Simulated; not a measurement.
# ZrMoC2: what a guessed cell relaxes into, part 2 of 4

Where does this trial cell of ZrMoC2 go when cell and atoms are let free?

DFT PBE, scalar-relativistic, plane waves, PAW. Earlier steps stand in the parts before.

## (5) Final relaxation

The end of the coarse run is made exact in the group found at a tolerance of 0.06 Å and reduced to its primitive cell.

Input file input.yaml:

```yaml
crystal:
  lattice:
    - [3.9139527225, 0.0, 0.0]
    - [-1.9569763613, 3.3895824869, 0.0]
    - [0.0, 0.0, 5.1298502333]
  atoms:
    - { symbol: Zr, position: [0.0, 0.0, 0.0], spin: -0.12 }
    - { symbol: Mo, position: [0.0, 0.0, 0.5], spin: 2.27 }
    - { symbol: C, position: [0.3333333333, 0.6666666667, 0.0], spin: -0.17 }
    - { symbol: C, position: [0.6666666667, 0.3333333333, 0.0], spin: -0.17 }
basis:
  ecutwfc: 420
kpoints:
  mp_grid: { grid: [12, 12, 10] }
hamiltonian:
  xc: pbe
scf:
  occupations: { method: gaussian, width: 0.1 }
output:
  forces: true
  stress: true
  eigenvalues: true
  populations: true
magnetization:
  spin_polarized: true
relax:
  adjacent_minimum: "off"
  f_tol: 0.01
  max_steps: 80
  cell: { stress_tol: 0.05 }
```

Run with:

```sh
dft run input.yaml --threads 1 --pin off --max-ram 2560MiB --backend cpu --events-out ev --progress --plain --runs-dir out
```

The program printed:

```text
Warning: RAYON_NUM_THREADS=1 ignored (pool sized by the plan → 1); use --threads N
Engine: dft, x86_64-unknown-linux-gnu
Pseudopotentials: kind: paw
Pseudopotential: Zr, paw, valence charge 12, recommended cutoff 420 eV (normal), Zr.paw
Pseudopotential: Mo, paw, valence charge 14, recommended cutoff 420 eV (normal), Mo.paw
Pseudopotential: C, paw, valence charge 4, recommended cutoff 420 eV (normal), C.paw
Functional definition: PBE
  parameter kappa = 0.804
  parameter beta = 0.06672455060314922
  exchange = pbe_x(kappa = kappa, mu = beta*pi^2/3)
  correlation = pbe_c(beta = beta)
Crystal: 4 atoms, lattice volume = 68.056 Å³
Basis set: ecut = 420 eV, 1385 PW (Γ), exchange–correlation on 54×54×72 points (8 copies of the dense FFT grid, shifted against one another)
Bands: 23, of which v1, the nominal top of the filled ones, is band 17 counted from 1 (16 counted from 0)
Symmetry: 24 space group operations
Space group: P6/mmm (ITA 191), of the structure as read, at distance tolerance 4.1e-5 Å
Magnetic group: BNS 191.233 (UNI 1463), of the structure as read, at distance tolerance 4.1e-5 Å
k-points: 114 of 1440
Non-local potential: Zr, projectors of the file, l = 0: 3, l = 1: 2, l = 2: 2, l = 3: 2
Non-local potential: Mo, projectors of the file, l = 0: 3, l = 1: 2, l = 2: 2, l = 3: 1
Non-local potential: C, projectors of the file, l = 0: 2, l = 1: 2, l = 2: 1
PAW form: soft (Blöchl's): semilocal exchange-correlation on the pseudo side does not see the compensation charge
PAW one-centre angular grid: Zr, 590 points (default); XC on 64 Gauss nodes
PAW one-centre angular grid: Mo, 590 points (default); XC on 64 Gauss nodes
PAW one-centre angular grid: C, 110 points (default); XC on 64 Gauss nodes
Initial density: superposition of atomic densities (chi_scale 0.1, normalization cell, long waves kept (reshape's long-wave potential 0.01 eV rms))
Starting moments: Σ|m| = 2.73 μB on 4 of 4 sites
Initial wavefunctions: pseudopotential atomic-orbital guess
Functional: x = pbe(κ = 0.804, μ = 0.2195149727645171), c = pbe(β = 0.06672455060314922)
SCF iter   1: F=—  HF=-9627.901567 eV  |F-HF|=—  |Δ(HF+E_count)|=         —  Δρ=5.37e-2 (↑5.37e-2 ↓4.44e-2)  dr2=2.04e1  dr2_m=4.42e-2  M=1.880 μB ∫|m|=2.299 μB  β_m=0.30  ethr=3.10e-3  ⟨swp⟩=4.7  Hψ=20233  notcnv=0
Mixer restart at iter 1: flushing history
preconditioner: auto → Kerker (q_TF=auto, 2.430 Å⁻¹)  [metal: Δε(μ)=0.007 eV  Ē_g=6.210 eV  σ=0.100 eV  W_gap=0.04  n_scr=20 (ndim 8)  ℏωp=19.1 eV  f_vac=0.000  D(μ)=3.02/eV (n_scr^D=22)]
spin=Collinear: Kerker preconditioning applied to the charge; magnetization (m = ρ↑ − ρ↓) channel mixes plain (no charge-response kernel on spin).
SCF iter   2: F=—  HF=-9630.444171 eV  |F-HF|=—  |Δ(HF+E_count)|=    2.54e0  Δρ=3.53e-2 (↑3.53e-2 ↓3.27e-2)  dr2=1.13e1  dr2_m=1.43e-2  M=1.917 μB ∫|m|=2.304 μB  β_m=0.64  ethr=3.10e-3  ⟨swp⟩=2.5  Hψ=10343  notcnv=0  defer=214
SCF iter   3: F=—  HF=-9630.167098 eV  |F-HF|=—  |Δ(HF+E_count)|=   2.77e-1  Δρ=1.39e-2 (↑1.39e-2 ↓8.87e-3)  dr2=4.19e-1  dr2_m=9.59e-3  M=2.011 μB ∫|m|=2.418 μB  β_m=0.82  ethr=3.10e-3  ⟨swp⟩=3.4  Hψ=15098  notcnv=0  defer=201
SCF iter   4: F=—  HF=-9630.737138 eV  |F-HF|=—  |Δ(HF+E_count)|=   5.70e-1  Δρ=5.31e-3 (↑5.31e-3 ↓2.80e-3)  dr2=5.32e-2  dr2_m=3.49e-3  M=2.072 μB ∫|m|=2.549 μB  β_m=0.91  ethr=1.23e-3  ⟨swp⟩=2.1  Hψ=11738  notcnv=0  defer=176
SCF iter   5: F=—  HF=-9630.815146 eV  |F-HF|=—  |Δ(HF+E_count)|=         —  Δρ=8.77e-3 (↑8.77e-3 ↓7.21e-3)  dr2=1.69e-2  dr2_m=3.72e-2  M=2.405 μB ∫|m|=3.030 μB  β_m=0.91  ethr=1.56e-4  ⟨swp⟩=2.0  Hψ=7854  notcnv=0  defer=174
Mixer restart at iter 5: flushing history
SCF iter   6: F=—  HF=-9630.819989 eV  |F-HF|=—  |Δ(HF+E_count)|=   4.84e-3  Δρ=3.47e-3 (↑3.33e-3 ↓3.47e-3)  dr2=8.41e-3  dr2_m=6.32e-3  M=2.493 μB ∫|m|=3.217 μB  β_m=0.95  ethr=4.97e-5  ⟨swp⟩=2.3  Hψ=9407  notcnv=0  defer=169
SCF iter   7: F=—  HF=-9630.821093 eV  |F-HF|=—  |Δ(HF+E_count)|=   1.10e-3  Δρ=7.82e-4 (↑7.82e-4 ↓6.83e-4)  dr2=1.45e-3  dr2_m=1.61e-4  M=2.520 μB ∫|m|=3.353 μB  β_m=0.98  ethr=2.47e-5  ⟨swp⟩=2.1  Hψ=8444  notcnv=0  defer=164
SCF iter   8: F=—  HF=-9630.821854 eV  |F-HF|=—  |Δ(HF+E_count)|=   7.61e-4  Δρ=3.07e-4 (↑3.07e-4 ↓3.05e-4)  dr2=2.45e-4  dr2_m=2.48e-5  M=2.514 μB ∫|m|=3.379 μB  β_m=0.99  ethr=4.26e-6  ⟨swp⟩=2.0  Hψ=8761  notcnv=0  defer=164
SCF iter   9: F=—  HF=-9630.821943 eV  |F-HF|=—  |Δ(HF+E_count)|=   8.87e-5  Δρ=1.29e-4 (↑7.66e-5 ↓1.29e-4)  dr2=3.32e-5  dr2_m=3.11e-6  M=2.514 μB ∫|m|=3.386 μB  β_m=0.99  ethr=7.21e-7  ⟨swp⟩=2.0  Hψ=6591  notcnv=0  defer=164
SCF iter  10: F=—  HF=-9630.821977 eV  |F-HF|=—  |Δ(HF+E_count)|=   3.43e-5  Δρ=5.78e-5 (↑5.18e-5 ↓5.78e-5)  dr2=2.86e-5  dr2_m=1.84e-7  M=2.514 μB ∫|m|=3.391 μB  β_m=1.00  ethr=9.77e-8  ⟨swp⟩=2.0  Hψ=7000  notcnv=0  defer=166
SCF iter  11: F=—  HF=-9630.821979 eV  |F-HF|=—  |Δ(HF+E_count)|=   1.85e-6  Δρ=3.74e-5 (↑3.74e-5 ↓1.72e-5)  dr2=2.91e-6  dr2_m=2.37e-7  M=2.514 μB ∫|m|=3.392 μB  β_m=0.96  ethr=8.42e-8  ⟨swp⟩=2.0  Hψ=6548  notcnv=0  defer=166
SCF iter  12: F=—  HF=-9630.821979 eV  |F-HF|=—  |Δ(HF+E_count)|=   4.70e-7  Δρ=7.70e-6 (↑3.14e-6 ↓7.70e-6)  dr2=1.30e-7  dr2_m=8.35e-9  M=2.514 μB ∫|m|=3.393 μB  β_m=0.98  ethr=8.56e-9  ⟨swp⟩=2.0  Hψ=6271  notcnv=0  defer=166
SCF iter  13: F=—  HF=-9630.821979 eV  |F-HF|=—  |Δ(HF+E_count)|=   2.93e-8  Δρ=1.96e-6 (↑1.96e-6 ↓1.66e-6)  dr2=1.17e-8  dr2_m=9.66e-10  M=2.514 μB ∫|m|=3.393 μB  β_m=0.99  ethr=3.82e-10  ⟨swp⟩=2.1  Hψ=6972  notcnv=0  defer=166
iter 14 did not close the SCF: its close was put off until two iterations running show no level that it waits for move by more than its bar (scf_convergence_deferred on its scf_iter line)
SCF iter  14: F=-9630.821979 eV  HF=-9630.821979 eV  |F-HF|=1.11e-10  |Δ(HF+E_count)|=   4.24e-9  Δρ=5.87e-7 (↑5.87e-7 ↓4.57e-7)  dr2=1.97e-10  dr2_m=1.28e-10  M=2.514 μB ∫|m|=3.393 μB  β_m=0.99  ethr=3.43e-11  ⟨swp⟩=5.3  Hψ=18468  notcnv=0
iter 15 did not close the SCF: its close was put off until two iterations running show no level that it waits for move by more than its bar (scf_convergence_deferred on its scf_iter line)
SCF iter  15: F=-9630.821979 eV  HF=-9630.821979 eV  |F-HF|=2.62e-10  |Δ(HF+E_count)|=  2.84e-10  Δρ=1.99e-7 (↑1.65e-7 ↓1.99e-7)  dr2=3.02e-10  dr2_m=4.11e-12  M=2.514 μB ∫|m|=3.393 μB  β_m=1.00  ethr=1.00e-12  ⟨swp⟩=1.0  Hψ=14348  notcnv=0
SCF iter  16: F=-9630.821979 eV  HF=-9630.821979 eV  |F-HF|=0.00e0  |Δ(HF+E_count)|=  5.46e-12  Δρ=2.71e-8 (↑2.71e-8 ↓2.07e-8)  dr2=8.68e-13  dr2_m=1.93e-13  M=2.514 μB ∫|m|=3.393 μB  ethr=1.00e-12  ⟨swp⟩=1.0  Hψ=11493  notcnv=0
the search or the solves at the SCF's close seem to have found levels that the self-consistency loop had missed (the run counts 1). By its estimate they hold under 1e-12 electrons; where the run keeps them, the occupations were computed again with them
SCF 1 converged in 16 iterations: F = -9630.821979 eV  dr2 = 8.68e-13
relax step   1: F+E_penalty+E_count = -9630.82197932 eV  Δ(F+E_penalty+E_count) = +0.000e0 eV  max|allowed force component| = 4.441e-16 eV/Å  Δτ_max = 0.0000 Å  P = +4.738 GPa  Ω = 68.056 Å³  (16 SCF iters, dr2 threshold 1.00e-7 eV, accepted)
[... from here on, the SCF cycles and remarks between the steps are left out ...]
relax step   2: F+E_penalty+E_count = -9630.90338262 eV  Δ(F+E_penalty+E_count) = -8.140e-2 eV  max|allowed force component| = 9.067e-16 eV/Å  Δτ_max = 0.0000 Å  P = +0.114 GPa  Ω = 72.345 Å³  energy of the carried Pulay correction = -3.896e-3 eV  (9 SCF iters, dr2 threshold 4.00e-7 eV, accepted)
relax step   3: F+E_penalty+E_count = -9630.91855660 eV  Δ(F+E_penalty+E_count) = -1.517e-2 eV  max|allowed force component| = 8.697e-16 eV/Å  Δτ_max = 0.0000 Å  P = -0.127 GPa  Ω = 73.305 Å³  energy of the carried Pulay correction = -4.651e-3 eV  (12 SCF iters, dr2 threshold 4.00e-7 eV, accepted)
relax step   4: F+E_penalty+E_count = -9630.92956796 eV  Δ(F+E_penalty+E_count) = -1.101e-2 eV  max|allowed force component| = 9.992e-16 eV/Å  Δτ_max = 0.0000 Å  P = -0.409 GPa  Ω = 75.161 Å³  energy of the carried Pulay correction = -6.034e-3 eV  (11 SCF iters, dr2 threshold 4.00e-7 eV, accepted)
relax step   5: F+E_penalty+E_count = -9630.93079702 eV  Δ(F+E_penalty+E_count) = -1.229e-3 eV  max|allowed force component| = 2.220e-16 eV/Å  Δτ_max = 0.0000 Å  P = -0.088 GPa  Ω = 74.612 Å³  energy of the carried Pulay correction = -5.593e-3 eV  (8 SCF iters, dr2 threshold 4.00e-7 eV, accepted)
relax step   6: F+E_penalty+E_count = -9630.93088555 eV  Δ(F+E_penalty+E_count) = -8.853e-5 eV  max|allowed force component| = 9.992e-16 eV/Å  Δτ_max = 0.0000 Å  P = +0.012 GPa  Ω = 74.564 Å³  energy of the carried Pulay correction = -5.542e-3 eV  (7 SCF iters, dr2 threshold 4.54e-8 eV, accepted)
relax step   7: F+E_penalty+E_count = -9630.94288173 eV  Δ(F+E_penalty+E_count) = -1.200e-2 eV  max|allowed force component| = 8.512e-16 eV/Å  Δτ_max = 0.0000 Å  P = +0.194 GPa  Ω = 74.564 Å³  stress off target by 4.00e-1 GPa  SCF on the basis re-selected at this cell (its energy is not comparable with the rows above)  (12 SCF iters)
relax step   8: F+E_penalty+E_count = -9630.94315792 eV  Δ(F+E_penalty+E_count) = -2.762e-4 eV  max|allowed force component| = 1.230e-15 eV/Å  Δτ_max = 0.0000 Å  P = +0.012 GPa  Ω = 75.001 Å³  energy of the carried Pulay correction = -3.760e-4 eV  (8 SCF iters, dr2 threshold 4.00e-7 eV, accepted)
relax step   9: F+E_penalty+E_count = -9630.94356939 eV  Δ(F+E_penalty+E_count) = -4.115e-4 eV  max|allowed force component| = 1.323e-15 eV/Å  Δτ_max = 0.0000 Å  P = +0.014 GPa  Ω = 75.001 Å³  stress off target by 2.98e-2 GPa  SCF on the basis re-selected at this cell (its energy is not comparable with the rows above)  (9 SCF iters)
basis re-selected at this cell: Δ(F+E_penalty+E_count) = -4.115e-4 eV, ΔP = +0.002 GPa vs the last step (what re-selecting the basis moved, of the pressure what is left beyond the Pulay correction that the steps carried, after the strain that the cell walked since its last selection, with what the two solves' SCF thresholds leave and, on support functions, any second-order correction that the steps lacked; it is no measure of the basis error at this ecutwfc). This SCF's stress stands 2.98e-2 GPa from its target on what of the cell is left free (relax.cell.stress_tol is 5.00e-2 GPa) and its largest allowed force component is 1.32e-15 eV/Å (relax.f_tol is 1.00e-2 eV/Å): within both
SCF converged after 9 iterations
Magnetization: 3.2562 μB (18.6281 up, 15.3719 down)
Absolute magnetization: 4.2258 μB (∫|ρ↑−ρ↓|, with the PAW one-centre terms)
Spin contamination: 0.4880 ħ² per cell (⟨S²⟩ above its minimum at these occupations)
Per-site moments (μB) at R_I (Å): [(-0.06534445985887787, 0.9326601381273124), (2.7993432600944566, 1.1646912361744797), (-0.15002533427178014, 0.9326601381273124), (-0.15002533427178008, 0.9326601381273124)]
Free energy (F): -9630.943569 eV
Harris-Foulkes:  -9630.943569 eV  (|F-HF|=1.82e-12)
Internal energy: -9630.919736 eV  (E = F + TS)
E sigma→0 (E₀):  -9630.931653 eV
Entropy (-TS):   -0.023834 eV (-5.958 meV/atom)
Fermi energy:    9.395944 eV
--- Per-component energies (eV) ---
  E_band       = -330.701931
  E_kinetic    = 937.590204
  E_local      = -2392.285275  (includes V_loc(G=0)·N_el)
  E_nonlocal   = 284.947743
  E_hartree    = 803.033046
  E_xc         = -434.693166
  E_vxc        = -530.081735  (∫ρ·V_xc dr)
  E_paw        = -6353.240210  (= ΣΔE_a)
  E_vpaw       = -236.938988  (= ΣTr[D̂ρ^β])
  E_aug_tail   = 0.000061  (compensation charges beyond the density's cutoff)
  E_ewald      = -2476.272138
  E_smearing   = -0.023834  (= −TS)
  E_closure    = 0.000000  (closes the sum)
  Σ components = -9630.943569   (vs F -9630.943569, Δ=0.00e0)
--- Forces (eV/Å), atoms counted from 1 ---
  atom   1  Zr     0.00000000    -0.00000000     0.00000000
  atom   2  Mo     0.00000000     0.00000000     0.00000000
  atom   3  C      0.00000000    -0.00000000     0.00000000
  atom   4  C     -0.00000000     0.00000000    -0.00000000
  max |Σ_I F_I| component: 3.33e-16 eV/Å
--- Stress (GPa, compression-positive) ---
        0.005383      -0.000000       0.000000
       -0.000000       0.005383      -0.000000
        0.000000      -0.000000       0.029813
  P = ⅓ Tr σ = 0.0135 GPa (0.135 kbar)
--- Band table (eV; the first three rows and the last of 228) ---
  k-point 0 ↑: bands = ["-52.1612", "-38.6459", "-26.4221", "-26.4221", "-26.2783", "-16.8583", "-16.7586", "-16.7586", "-2.8949", "3.8405", "4.3019", "4.3019", "5.8790", "6.3639", "7.0040", "8.1036", "8.1036", "8.2185", "8.2185", "11.5377", "12.3165", "12.3165", "12.8140"]
  k-point 1 ↑: bands = ["-52.1612", "-38.6460", "-26.4221", "-26.4221", "-26.2765", "-16.8635", "-16.7587", "-16.7587", "-2.8921", "3.8410", "4.3040", "4.3040", "5.6327", "6.6763", "7.0868", "8.1383", "8.1383", "8.2119", "8.2119", "11.5310", "12.2863", "12.2863", "12.7338"]
  k-point 2 ↑: bands = ["-52.1612", "-38.6464", "-26.4221", "-26.4221", "-26.2719", "-16.8769", "-16.7590", "-16.7590", "-2.8847", "3.8423", "4.3092", "4.3092", "5.3084", "7.1637", "7.3562", "8.1946", "8.1946", "8.2347", "8.2347", "11.5127", "12.1505", "12.1505", "12.5883"]
  k-point 113 ↓: bands = ["-50.2157", "-38.6986", "-24.3482", "-24.1451", "-24.1451", "-17.0225", "-17.0225", "-16.9566", "-0.2237", "-0.2237", "4.3956", "6.7812", "6.7812", "8.9779", "8.9779", "9.9889", "10.4606", "10.4606", "10.6526", "10.8515", "10.8515", "12.6604", "13.3531"]
--- Relaxed structure (7 steps of the walk, 7 accepted, 2 SCFs on fresh bases) ---
  F+E_penalty+E_count = -9630.94356939 eV   max|allowed force component| = 1.323e-15 eV/Å   (the final SCF, on the basis selected at the relaxed cell)
  cell:  # Å, volume = 75.0011 Å³
    - [3.916156958619908, 2.888377758536283e-11, 7.341679271130286e-18]
    - [-1.958078479334968, 3.391491411357603, -3.670839635612043e-18]
    - [9.622424641283011e-18, -9.375685095966578e-33, 5.646987811755054]
  atoms:
    - { symbol: Zr, position: [5.1961685474256495e-34, 2.88830377242693e-34, 7.418412301374843e-68] }
    - { symbol: Mo, position: [-7.703719777548943e-34, -9.990690098118564e-34, 0.5000000000000001] }
    - { symbol: C, position: [0.33333333333333337, 0.6666666666666667, -7.328292578830472e-34] }
    - { symbol: C, position: [0.6666666666666667, 0.3333333333333333, 7.703719777548943e-34] }
--- Löwdin populations: 4 sites ---
  site symbol       q [e]    m [muB]
     0     Zr     11.4726    -0.1278
     1     Mo     13.7087     3.7427
     2      C      4.3572    -0.1950
     3      C      4.3572    -0.1950
  spilling = 0.003072 (of n_electrons = 34.000000)
```

Wall time 3.9 min (1 thread of Intel Xeon Platinum 8259CL at 2.50GHz (Skylake/Cascade Lake), shared host); peak memory 0.67 GiB.

The steps of the relaxation:

| step | energy from step 1 (eV/cell) | largest force component (eV/Å) | pressure (GPa) | volume (Å³) |
| --- | --- | --- | --- | --- |
| 1 | 0.0000 | 0.0000 | 4.74 | 68.06 |
| 2 | -0.0814 | 0.0000 | 0.11 | 72.34 |
| 3 | -0.0966 | 0.0000 | -0.13 | 73.31 |
| 4 | -0.1076 | 0.0000 | -0.41 | 75.16 |
| 5 | -0.1088 | 0.0000 | -0.09 | 74.61 |
| 6 | -0.1089 | 0.0000 | 0.01 | 74.56 |
| 7 | -0.1209 | 0.0000 | 0.19 | 74.56 |
| 8 | -0.1212 | 0.0000 | 0.01 | 75.00 |
| 9 | -0.1216 | 0.0000 | 0.01 | 75.00 |

Step 1 is the start. Steps 7, 9 each repeat the geometry before them on a plane-wave basis chosen anew, so the energy can jump there without any move.

|  | before | after | change |
| --- | --- | --- | --- |
| a (Å) | 3.914 | 3.916 | +0.1 % |
| b (Å) | 3.914 | 3.916 | +0.1 % |
| c (Å) | 5.130 | 5.647 | +10.1 % |
| volume (Å³/atom) | 17.01 | 18.75 | +10.2 % |
| shortest distance (Å) | 2.260 | 2.261 | +0.1 % |
| space group (0.01 Å) | P6/mmm | P6/mmm | same |

Forces and stress were held to the start's 24 operations: a distortion of lower symmetry was not tested.

By site:

```
atom  moment in the atom's sphere (μB)  Löwdin electrons
 Zr1                             -0.07             11.47
 Mo2                              2.80             13.71
  C3                             -0.15              4.36
  C4                             -0.15              4.36
```

(Continued in part 3 of 4.)
